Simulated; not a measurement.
# SiRuN3: from a guess to a relaxed structure, part 3 of 3

The task: take a trial cell of SiRuN3 to zero force and stress.

DFT PBE, scalar-relativistic, plane waves, PAW.

## 4. Relaxation on the finer mesh

The end of the coarse run is made exact in the group found at a tolerance of 0.06 Å and reduced to its primitive cell. The moments had died out, so spin is switched off.

File input.yaml:

```yaml
crystal:
  lattice:
    - [2.8092879274, 1.6219431411, 2.4462562668]
    - [-2.8092879274, 1.6219431411, 2.4462562668]
    - [0.0, -3.2438862822, 2.4462562668]
  atoms:
    - { symbol: Si, position: [0.9091159419, 0.9091159419, 0.9091159419] }
    - { symbol: Ru, position: [0.5682902075, 0.5682902075, 0.5682902075] }
    - { symbol: "N", position: [0.6420575141, 0.6420575141, 0.1134788224] }
    - { symbol: "N", position: [0.1134788224, 0.6420575141, 0.6420575141] }
    - { symbol: "N", position: [0.6420575141, 0.1134788224, 0.6420575141] }
basis:
  ecutwfc: 420
kpoints:
  mp_grid: { grid: [12, 12, 12] }
hamiltonian:
  xc: pbe
scf:
  occupations: { method: gaussian, width: 0.1 }
output:
  forces: true
  stress: true
  eigenvalues: true
  write_density: true
  write_potential: true
  elf: true
  volumetric_format: npy
relax:
  adjacent_minimum: "off"
  f_tol: 0.01
  max_steps: 80
  cell: { stress_tol: 0.05 }
```

Started as:

```
$ dft run input.yaml --threads 1 --pin off --max-ram 2560MiB --backend cpu --events-out ev --progress --plain --runs-dir out
```

What it wrote:

```text
Warning: RAYON_NUM_THREADS=1 ignored (pool sized by the plan → 1); use --threads N
Engine: dft, aarch64-unknown-linux-gnu
Pseudopotentials: kind: paw
Pseudopotential: Si, paw, valence charge 4, recommended cutoff 420 eV (normal), Si.paw
Pseudopotential: Ru, paw, valence charge 16, recommended cutoff 420 eV (normal), Ru.paw
Pseudopotential: N, paw, valence charge 5, recommended cutoff 420 eV (normal), N.paw
Functional definition: PBE
  parameter kappa = 0.804
  parameter beta = 0.06672455060314922
  exchange = pbe_x(kappa = kappa, mu = beta*pi^2/3)
  correlation = pbe_c(beta = beta)
Crystal: 5 atoms, lattice volume = 66.878 Å³
Basis set: ecut = 420 eV, 1299 PW (Γ), exchange–correlation on 60×60×60 points (8 copies of the dense FFT grid, shifted against one another)
Bands: 23, of which v1, the nominal top of the filled ones, is band 18 counted from 1 (17 counted from 0)
Symmetry: 6 space group operations
Space group: R3m (ITA 160), of the structure as read, at distance tolerance 4.1e-5 Å
k-points: 189 of 1728 (time reversal used)
Non-local potential: Si, projectors of the file, l = 0: 2, l = 1: 2, l = 2: 2
Non-local potential: Ru, projectors of the file, l = 0: 3, l = 1: 2, l = 2: 2, l = 3: 1
Non-local potential: N, projectors of the file, l = 0: 2, l = 1: 2, l = 2: 1
PAW form: soft (Blöchl's): semilocal exchange-correlation on the pseudo side does not see the compensation charge
PAW one-centre angular grid: Si, 110 points (default); XC on 64 Gauss nodes
PAW one-centre angular grid: Ru, 590 points (default); XC on 64 Gauss nodes
PAW one-centre angular grid: N, 110 points (default); XC on 64 Gauss nodes
Initial density: superposition of atomic densities (neutral atoms: chi_scale 0, normalization atom), corrected by the library's trained network
Initial wavefunctions: pseudopotential atomic-orbital guess
Functional: x = pbe(κ = 0.804, μ = 0.2195149727645171), c = pbe(β = 0.06672455060314922)
SCF iter   1: F=—  HF=-7663.220401 eV  |F-HF|=—  |Δ(HF+E_count)|=         —  Δρ=1.10e-2  dr2=5.24e-2  ethr=1.77e-3  ⟨swp⟩=6.0  Hψ=21880  notcnv=0
preconditioner: auto → LDOS  [metal: Δε(μ)=0.004 eV  Ē_g=9.249 eV  σ=0.100 eV  W_gap=0.02  n_scr=18 (ndim 8)  ℏωp=23.6 eV  f_vac=0.065  D(μ)=3.09/eV (n_scr^D=26)  β→1.0]
SCF iter   2: F=—  HF=-7663.211712 eV  |F-HF|=—  |Δ(HF+E_count)|=   8.69e-3  Δρ=3.43e-3  dr2=5.68e-3  ethr=1.50e-4  ⟨swp⟩=2.8  Hψ=9374  notcnv=0  defer=39
SCF iter   3: F=—  HF=-7663.210542 eV  |F-HF|=—  |Δ(HF+E_count)|=   1.17e-3  Δρ=1.29e-3  dr2=1.11e-3  ethr=1.62e-5  ⟨swp⟩=2.0  Hψ=7369  notcnv=0  defer=39
SCF iter   4: F=—  HF=-7663.210212 eV  |F-HF|=—  |Δ(HF+E_count)|=   3.29e-4  Δρ=3.70e-4  dr2=5.04e-5  ethr=3.17e-6  ⟨swp⟩=2.0  Hψ=6195  notcnv=0  defer=39
SCF iter   5: F=—  HF=-7663.210166 eV  |F-HF|=—  |Δ(HF+E_count)|=   4.60e-5  Δρ=6.91e-5  dr2=5.11e-6  ethr=1.44e-7  ⟨swp⟩=2.0  Hψ=7354  notcnv=0  defer=39
SCF iter   6: F=—  HF=-7663.210166 eV  |F-HF|=—  |Δ(HF+E_count)|=   1.24e-7  Δρ=1.47e-5  dr2=1.62e-7  ethr=1.46e-8  ⟨swp⟩=2.0  Hψ=6842  notcnv=0  defer=39
SCF iter   7: F=-7663.210166 eV  HF=-7663.210166 eV  |F-HF|=1.17e-9  |Δ(HF+E_count)|=   1.20e-7  Δρ=3.62e-6  dr2=9.51e-9  ethr=2.86e-10  ⟨swp⟩=12.9  Hψ=31946  notcnv=0
SCF 1 converged in 7 iterations: F = -7663.210166 eV  dr2 = 9.51e-9
relax step   1: F+E_penalty+E_count = -7663.21016639 eV  Δ(F+E_penalty+E_count) = +0.000e0 eV  max|allowed force component| = 2.253e-1 eV/Å  Δτ_max = 0.0000 Å  P = -0.024 GPa  Ω = 66.878 Å³  (7 SCF iters, dr2 threshold 1.00e-7 eV, accepted)
Crystal: 5 atoms, lattice volume = 66.837 Å³
Initial density: handed on by an earlier stage of this run
Initial wavefunctions: those handed on with the density
iter 1 solved again at ethr=1.15e-6 eV; its pass at ethr=3.10e-3 eV (dr2=4.01e-4 eV) is discarded
SCF iter   1: F=—  HF=-7663.211520 eV  |F-HF|=—  |Δ(HF+E_count)|=         —  Δρ=1.23e-3  dr2=3.95e-4  ethr=1.15e-6  ⟨swp⟩=2.0  Hψ=23322  notcnv=0
preconditioner: auto → LDOS  [metal: Δε(μ)=0.007 eV  Ē_g=9.230 eV  σ=0.100 eV  W_gap=0.04  n_scr=18 (ndim 8)  ℏωp=23.6 eV  f_vac=0.063  D(μ)=3.06/eV (n_scr^D=26)  β→1.0]
SCF iter   2: F=—  HF=-7663.211468 eV  |F-HF|=—  |Δ(HF+E_count)|=   5.24e-5  Δρ=3.32e-4  dr2=4.03e-5  ethr=1.13e-6  ⟨swp⟩=2.0  Hψ=7093  notcnv=0
SCF iter   3: F=—  HF=-7663.211454 eV  |F-HF|=—  |Δ(HF+E_count)|=   1.37e-5  Δρ=1.01e-4  dr2=5.01e-6  ethr=1.15e-7  ⟨swp⟩=2.1  Hψ=7614  notcnv=0
SCF iter   4: F=-7663.211452 eV  HF=-7663.211453 eV  |F-HF|=2.66e-7  |Δ(HF+E_count)|=   1.42e-6  Δρ=2.25e-5  dr2=3.75e-7  ethr=1.43e-9  ⟨swp⟩=8.6  Hψ=34379  notcnv=0
SCF 2 converged in 4 iterations: F = -7663.211452 eV  dr2 = 3.75e-7
relax step   2: F+E_penalty+E_count = -7663.21145231 eV  Δ(F+E_penalty+E_count) = -1.286e-3 eV  max|allowed force component| = 1.458e-1 eV/Å  Δτ_max = 0.0068 Å  P = -0.046 GPa  Ω = 66.837 Å³  energy of the carried Pulay correction = +1.038e-4 eV  (4 SCF iters, dr2 threshold 5.00e-7 eV, accepted)
Crystal: 5 atoms, lattice volume = 66.675 Å³
iter 1 solved again at ethr=9.17e-6 eV; its pass at ethr=3.10e-3 eV (dr2=3.21e-3 eV) is discarded
SCF iter   1: F=—  HF=-7663.212340 eV  |F-HF|=—  |Δ(HF+E_count)|=         —  Δρ=2.39e-3  dr2=3.27e-3  ethr=9.17e-6  ⟨swp⟩=1.6  Hψ=21210  notcnv=0
preconditioner: auto → LDOS  [metal: Δε(μ)=0.006 eV  Ē_g=9.266 eV  σ=0.100 eV  W_gap=0.03  n_scr=18 (ndim 8)  ℏωp=23.6 eV  f_vac=0.062  D(μ)=3.04/eV (n_scr^D=26)  β→1.0]
SCF iter   2: F=—  HF=-7663.212026 eV  |F-HF|=—  |Δ(HF+E_count)|=   3.14e-4  Δρ=9.18e-4  dr2=5.34e-4  ethr=9.17e-6  ⟨swp⟩=2.0  Hψ=6800  notcnv=0
SCF iter   3: F=—  HF=-7663.211861 eV  |F-HF|=—  |Δ(HF+E_count)|=   1.65e-4  Δρ=2.63e-4  dr2=6.46e-5  ethr=1.53e-6  ⟨swp⟩=2.0  Hψ=6892  notcnv=0
SCF iter   4: F=—  HF=-7663.211813 eV  |F-HF|=—  |Δ(HF+E_count)|=   4.85e-5  Δρ=8.87e-5  dr2=5.57e-6  ethr=1.85e-7  ⟨swp⟩=2.0  Hψ=6954  notcnv=0
SCF iter   5: F=-7663.211812 eV  HF=-7663.211812 eV  |F-HF|=1.21e-7  |Δ(HF+E_count)|=   9.24e-7  Δρ=2.08e-5  dr2=2.66e-7  ethr=1.43e-9  ⟨swp⟩=7.8  Hψ=33096  notcnv=0
SCF 3 converged in 5 iterations: F = -7663.211812 eV  dr2 = 2.66e-7
relax step   3: F+E_penalty+E_count = -7663.21181162 eV  Δ(F+E_penalty+E_count) = -3.593e-4 eV  max|allowed force component| = 9.206e-2 eV/Å  Δτ_max = 0.0098 Å  P = +0.685 GPa  Ω = 66.675 Å³  energy of the carried Pulay correction = +5.162e-4 eV  (5 SCF iters, dr2 threshold 5.00e-7 eV, rejected (line search))
[... 12 lines left out ...]
relax step   4: F+E_penalty+E_count = -7663.21213180 eV  Δ(F+E_penalty+E_count) = -6.795e-4 eV  max|allowed force component| = 5.977e-2 eV/Å  Δτ_max = 0.0048 Å  P = +0.025 GPa  Ω = 66.857 Å³  energy of the carried Pulay correction = +5.317e-5 eV  (8 SCF iters, accepted)
[... 8 lines left out ...]
relax step   5: F+E_penalty+E_count = -7663.21207932 eV  Δ(F+E_penalty+E_count) = +5.248e-5 eV  max|allowed force component| = 2.433e-2 eV/Å  Δτ_max = 0.0036 Å  P = -0.052 GPa  Ω = 66.949 Å³  energy of the carried Pulay correction = -1.794e-4 eV  (4 SCF iters, dr2 threshold 2.23e-7 eV, accepted)
[... 7 lines left out ...]
relax step   6: F+E_penalty+E_count = -7663.21209544 eV  Δ(F+E_penalty+E_count) = -1.611e-5 eV  max|allowed force component| = 1.905e-2 eV/Å  Δτ_max = 0.0006 Å  P = -0.016 GPa  Ω = 66.949 Å³  energy of the carried Pulay correction = -1.784e-4 eV  (4 SCF iters, dr2 threshold 3.70e-8 eV, accepted)
[... 9 lines left out ...]
relax step   7: F+E_penalty+E_count = -7663.21204259 eV  Δ(F+E_penalty+E_count) = +5.285e-5 eV  max|allowed force component| = 4.975e-3 eV/Å  Δτ_max = 0.0018 Å  P = +0.025 GPa  Ω = 66.979 Å³  energy of the carried Pulay correction = -2.544e-4 eV  (5 SCF iters, dr2 threshold 2.27e-8 eV, accepted)
Initial wavefunctions: pseudopotential atomic-orbital guess (no wavefunctions were taken with the density)
iter 1 solved again at ethr=2.73e-7 eV; its pass at ethr=3.10e-3 eV (dr2=9.57e-5 eV) is discarded
SCF iter   1: F=—  HF=-7663.212345 eV  |F-HF|=—  |Δ(HF+E_count)|=         —  Δρ=1.16e-5  dr2=1.70e-8  ethr=2.73e-7  ⟨swp⟩=3.0  Hψ=33833  notcnv=0
eigensolver tolerance schedule: the retry pair's looser diagonalisation over-reported the residual by 5627.68 of it (diagonalisation noise at 0.99 of the residual, at the tolerance the schedule requests for it); recorded, not acted on — ethr = c·dr2/N_el stays at c = 1.0e-1
preconditioner: auto → LDOS  [metal: Δε(μ)=0.001 eV  Ē_g=9.235 eV  σ=0.100 eV  W_gap=0.01  n_scr=18 (ndim 8)  ℏωp=23.6 eV  f_vac=0.063  D(μ)=3.05/eV (n_scr^D=26)  β→1.0]
SCF iter   2: F=—  HF=-7663.212304 eV  |F-HF|=—  |Δ(HF+E_count)|=   4.12e-5  Δρ=4.47e-6  dr2=9.80e-9  ethr=4.86e-11  ⟨swp⟩=3.4  Hψ=10571  notcnv=0
SCF iter   3: F=—  HF=-7663.212304 eV  |F-HF|=—  |Δ(HF+E_count)|=   1.19e-9  Δρ=1.08e-6  dr2=5.03e-10  ethr=2.80e-11  ⟨swp⟩=2.0  Hψ=6872  notcnv=0
SCF iter   4: F=-7663.212304 eV  HF=-7663.212304 eV  |F-HF|=2.00e-11  |Δ(HF+E_count)|=  1.36e-10  Δρ=2.48e-7  dr2=3.35e-11  ethr=1.00e-12  ⟨swp⟩=5.4  Hψ=23997  notcnv=0
SCF 8 converged in 4 iterations: F = -7663.212304 eV  dr2 = 3.35e-11
relax step   8: F+E_penalty+E_count = -7663.21230412 eV  Δ(F+E_penalty+E_count) = -2.615e-4 eV  max|allowed force component| = 4.969e-3 eV/Å  Δτ_max = 0.0000 Å  P = +0.031 GPa  Ω = 66.979 Å³  stress off target by 4.61e-2 GPa  SCF on the basis re-selected at this cell (its energy is not comparable with the rows above)  (4 SCF iters)
basis re-selected at this cell: Δ(F+E_penalty+E_count) = -2.615e-4 eV, ΔP = +0.006 GPa vs the last step (what re-selecting the basis moved, of the pressure what is left beyond the Pulay correction that the steps carried, after the strain that the cell walked since its last selection, with what the two solves' SCF thresholds leave and, on support functions, any second-order correction that the steps lacked; it is no measure of the basis error at this ecutwfc). This SCF's stress stands 4.61e-2 GPa from its target on what of the cell is left free (relax.cell.stress_tol is 5.00e-2 GPa) and its largest allowed force component is 4.97e-3 eV/Å (relax.f_tol is 1.00e-2 eV/Å): within both
SCF converged after 4 iterations
Free energy (F): -7663.212304 eV
Harris-Foulkes:  -7663.212304 eV  (|F-HF|=2.00e-11)
Internal energy: -7663.197040 eV  (E = F + TS)
E sigma→0 (E₀):  -7663.204672 eV
Entropy (-TS):   -0.015264 eV (-3.053 meV/atom)
Fermi energy:    8.308432 eV
--- Per-component energies (eV) ---
  E_band       = -296.218995
  E_kinetic    = 938.044440
  E_local      = -3356.244468  (includes V_loc(G=0)·N_el)
  E_nonlocal   = 506.281458
  E_hartree    = 1201.816499
  E_xc         = -421.857501
  E_vxc        = -509.385298  (∫ρ·V_xc dr)
  E_paw        = -4353.167381  (= ΣΔE_a)
  E_vpaw       = -278.548103  (= ΣTr[D̂ρ^β])
  E_aug_tail   = 0.000102  (compensation charges beyond the density's cutoff)
  E_ewald      = -2178.070191
  E_smearing   = -0.015264  (= −TS)
  E_closure    = 0.000000  (closes the sum)
  Σ components = -7663.212304   (vs F -7663.212304, Δ=0.00e0)
--- Forces (eV/Å), atoms counted from 1 ---
  atom   1  Si    -0.00000000    -0.00000000    -0.00479559
  atom   2  Ru    -0.00000000    -0.00000000     0.00436540
  atom   3  N      0.00000000     0.00496939     0.00014336
  atom   4  N     -0.00430362    -0.00248470     0.00014336
  atom   5  N      0.00430362    -0.00248470     0.00014336
  max |Σ_I F_I| component: 1.18e-7 eV/Å
--- Stress (GPa, compression-positive) ---
        0.046093       0.000000      -0.000000
        0.000000       0.046093       0.000000
       -0.000000       0.000000       0.000002
  P = ⅓ Tr σ = 0.0307 GPa (0.307 kbar)
--- Band table (eV; the first three rows and the last of 189) ---
  k-point 0: bands = ["-65.6871", "-35.7899", "-35.7899", "-35.5062", "-8.5897", "-6.1581", "-6.1581", "0.9668", "3.3518", "3.3518", "3.7207", "3.9310", "3.9310", "4.8944", "4.8944", "7.2072", "7.3274", "8.6452", "8.6452", "9.9974", "10.6691", "10.6691", "14.0321"]
  k-point 1: bands = ["-65.6871", "-35.7903", "-35.7899", "-35.5064", "-8.5620", "-6.1624", "-6.1546", "0.9239", "3.2480", "3.3377", "3.6514", "3.8470", "4.0919", "4.8987", "4.9767", "7.2515", "7.2866", "8.4570", "8.7327", "9.8871", "10.6624", "10.8819", "14.0154"]
  k-point 2: bands = ["-65.6871", "-35.7912", "-35.7898", "-35.5069", "-8.4841", "-6.1768", "-6.1446", "0.8164", "3.0846", "3.2994", "3.5393", "3.6638", "4.2614", "4.9679", "5.1581", "7.0745", "7.3930", "8.1705", "8.9466", "9.7901", "10.6422", "11.1395", "13.9575"]
  k-point 188: bands = ["-65.6867", "-35.7963", "-35.7963", "-35.5141", "-7.4076", "-6.0033", "-6.0033", "0.6931", "1.7975", "1.7975", "1.8383", "2.4989", "2.4989", "5.9744", "6.7773", "6.7773", "8.3180", "8.3470", "8.3470", "9.4778", "12.6012", "12.6012", "16.5882"]
--- Relaxed structure (7 steps of the walk, 6 accepted, 1 SCFs on fresh bases) ---
  F+E_penalty+E_count = -7663.21230412 eV   max|allowed force component| = 4.969e-3 eV/Å   (the final SCF, on the basis selected at the relaxed cell)
  cell:  # Å, volume = 66.9786 Å³
    - [2.8126763511402677, 1.6238994484741278, 2.444025297246589]
    - [-2.8126763511402677, 1.6238994484741278, 2.444025297246589]
    - [9.733107672054834e-34, -3.247798896948256, 2.444025297246589]
  atoms:
    - { symbol: Si, position: [0.9092534009579758, 0.9092534009579758, 0.9092534009579759] }
    - { symbol: Ru, position: [0.5662196847130422, 0.5662196847130422, 0.5662196847130422] }
    - { symbol: N, position: [0.6426779181984572, 0.6426779181984572, 0.11417107793206799] }
    - { symbol: N, position: [0.11417107793206788, 0.6426779181984572, 0.6426779181984573] }
    - { symbol: N, position: [0.6426779181984572, 0.11417107793206788, 0.6426779181984573] }
```

It took 4.8 min on 1 thread of Arm Neoverse V1, shared host; peak memory 0.57 GiB.

Relaxation path:

| step | energy from step 1 (eV/cell) | largest force component (eV/Å) | pressure (GPa) | volume (Å³) |
| --- | --- | --- | --- | --- |
| 1 | 0.0000 | 0.2253 | -0.02 | 66.88 |
| 2 | -0.0013 | 0.1458 | -0.05 | 66.84 |
| 3 | -0.0016 | 0.0921 | 0.69 | 66.68 |
| 4 | -0.0020 | 0.0598 | 0.02 | 66.86 |
| 5 | -0.0019 | 0.0243 | -0.05 | 66.95 |
| 6 | -0.0019 | 0.0190 | -0.02 | 66.95 |
| 7 | -0.0019 | 0.0050 | 0.02 | 66.98 |
| 8 | -0.0021 | 0.0050 | 0.03 | 66.98 |

Step 1 is the start. Step 8 repeats the geometry before it on a plane-wave basis chosen anew for that cell, so its energy need not be comparable with the rows above. Step 3 was tried and not accepted.

Lengths and angles in the start's conventional setting:

|  | before | after | change |
| --- | --- | --- | --- |
| a (Å) | 5.619 | 5.625 | +0.1 % |
| b (Å) | 5.619 | 5.625 | +0.1 % |
| c (Å) | 7.339 | 7.332 | -0.1 % |
| volume (Å³/atom) | 13.38 | 13.40 | +0.1 % |
| shortest distance (Å) | 1.729 | 1.729 | 0.0 % |
| space group (0.01 Å) | R3m | R3m | same |

Forces and stress were held to the start's 6 operations: a distortion of lower symmetry was not tested.

Axes a, b and c in the maps are those of this run's conventional cell (a, b, c = 5.625, 5.625, 7.332 Å).

Density in a lattice plane of the grid's cell (edges 5.63 and 7.33 Å, at 0.000 of the third edge), which holds Si and Ru and N.

Values in e/Å³, 12 rows by 10 columns:
```
0.07 0.35 0.35 0.17 0.09 0.08 0.09 0.17 0.35 0.35
0.24 0.54 0.77 0.47 0.14 0.07 0.14 0.47 0.77 0.54
0.38 0.39 0.56 0.39 0.12 0.05 0.12 0.39 0.56 0.39
3.02 0.98 0.26 0.13 0.06 0.04 0.06 0.13 0.26 0.98
9.99 5.04 0.41 0.16 0.08 0.05 0.08 0.16 0.41 5.04
7.10 2.43 0.61 0.44 0.16 0.07 0.16 0.44 0.61 2.43
0.43 0.29 0.35 0.35 0.14 0.07 0.14 0.35 0.35 0.29
0.05 0.05 0.08 0.10 0.10 0.11 0.10 0.10 0.08 0.05
0.01 0.01 0.02 0.08 0.32 0.62 0.32 0.08 0.02 0.01
0.02 0.02 0.03 0.16 1.38 3.26 1.38 0.16 0.03 0.02
0.13 0.09 0.05 0.14 1.09 2.92 1.09 0.14 0.05 0.09
0.32 0.28 0.12 0.08 0.19 0.34 0.19 0.08 0.12 0.28
```
Columns run along the first of these edges and rows up along the second, over one cell in 10 and 12 even steps from the bottom left corner. Atoms in the plane (fractional): Si at (0.00, 0.91), Ru at (0.00, 0.57), N at (0.51, 0.13).

ELF in the same plane.

Ten even steps from ' ' (0.01) to '@' (0.94):
```
**==++**==..    ......    ..==**++==
==::==##**++--..      ..--++**##==::
  ::++##%%##**==..  ..==**##%%##++::
::::++##%%%%##++..  ..++##%%%%##++::
::::--++####**--..  ..--**####++--::
--::::::====--..      ..--====::::::
##**--......              ......--**
==****::........      ........::****
::++**----++==--..  ..--==++----**++
##**==::**####++..  ..++####**::==**
++==::==##%%##==..  ..==##%%##==::==
::::::==****++::      ::++****==::::
......::----..          ..----::....
              ....::....            
            ::==++**++==::          
          ::++####**####++::        
--::..    --##%%++..++%%##--    ..::
@@%%==..  ::##%%**==**%%##::  ..==%%
@@@@%%--  ..==##%%%%%%##==..  --%%@@
%%%%%%**::    --**##**--    ::**%%%%
```
Columns run along the first of these edges and rows up along the second, over one cell in 18 and 20 even steps from the bottom left corner. Atoms in the plane (fractional): Si at (0.00, 0.91), Ru at (0.00, 0.57), N at (0.51, 0.13).

Both are smooth fields of the valence electrons: close to the nuclei they are not physical.

The highest ELF values outside the cores: 0.94 beside Si, off the lines to its neighbours, 1.0 Å from Si; 0.89 on the N–Si line, 0.7 Å from N; 0.84 in the shell around N, 0.7 Å from N.

## 5. A run with other settings

File input.yaml:

```yaml
crystal:
  lattice:
    - [2.8126763511, 1.6238994485, 2.4440252972]
    - [-2.8126763511, 1.6238994485, 2.4440252972]
    - [0.0, -3.2477988969, 2.4440252972]
  atoms:
    - { symbol: Si, position: [0.909253401, 0.909253401, 0.909253401], spin: 2.0 }
    - { symbol: Ru, position: [0.5662196847, 0.5662196847, 0.5662196847] }
    - { symbol: "N", position: [0.6426779182, 0.6426779182, 0.1141710779] }
    - { symbol: "N", position: [0.1141710779, 0.6426779182, 0.6426779182] }
    - { symbol: "N", position: [0.6426779182, 0.1141710779, 0.6426779182] }
basis:
  ecutwfc: 420
kpoints:
  mp_grid: { grid: [12, 12, 12] }
hamiltonian:
  xc: pbe
scf:
  occupations: { method: gaussian, width: 0.1 }
  max_iter: 60
output:
  forces: true
  eigenvalues: true
  stress: true
```

Started as:

```
$ dft run input.yaml --threads 1 --pin off --max-ram 2560MiB --backend cpu --events-out ev --progress --plain --runs-dir out
```

What it wrote:

```text
Error: inconsistent input (magnetization.spin_polarized): false but per-atom `spin:`, `per_species`, `initial_magnetization`, `magnetic_field`, or `spin_locking` is set
```

Run time: 0.02 s. Hardware: 1 thread of Arm Neoverse V1, shared host; peak memory 0.03 GiB.

## 6. Reading the log

The run ended at the input check. Its message: «inconsistent input (magnetization.spin_polarized): false but per-atom `spin:`, `per_species`, `initial_magnetization`, `magnetic_field`, or `spin_locking` is set»

Moments need two spin channels, and the input asks for one.

The cure: make the spin settings agree.

## 7. Outcome

This closing draws on all 3 parts. Changes of volume or cell count from the first structure of part 1.

| quantity | value |
| --- | --- |
| symmetry at the end (tolerance 0.05 Å) | space group R3m (No. 160) |
| conventional cell | a = 5.625 Å, b = 5.625 Å, c = 7.332 Å, α = 90.00°, β = 90.00°, γ = 120.00° |
| volume | 13.40 Å³/atom |
| energy over the elements (uncorrected; H, N, O, F and Cl as molecules) | +0.67 eV/atom |
| gap on the mesh | none (metal) |

In words: The space group R3m (No. 160) is kept, and the volume per atom grows by 34.5 % from the first guess. With a positive formation energy it can't be a ground state. No finished test with a distortion of lower symmetry is shown, so the end may be a saddle point. A spin-polarised run here lost its starting moments, which speaks against magnetism, though one start doesn't rule it out. Where forces pass 15 eV/Å atoms stand far too close, the PAW spheres overlap strongly and those numbers are rough. Other magnetic orders were not searched.
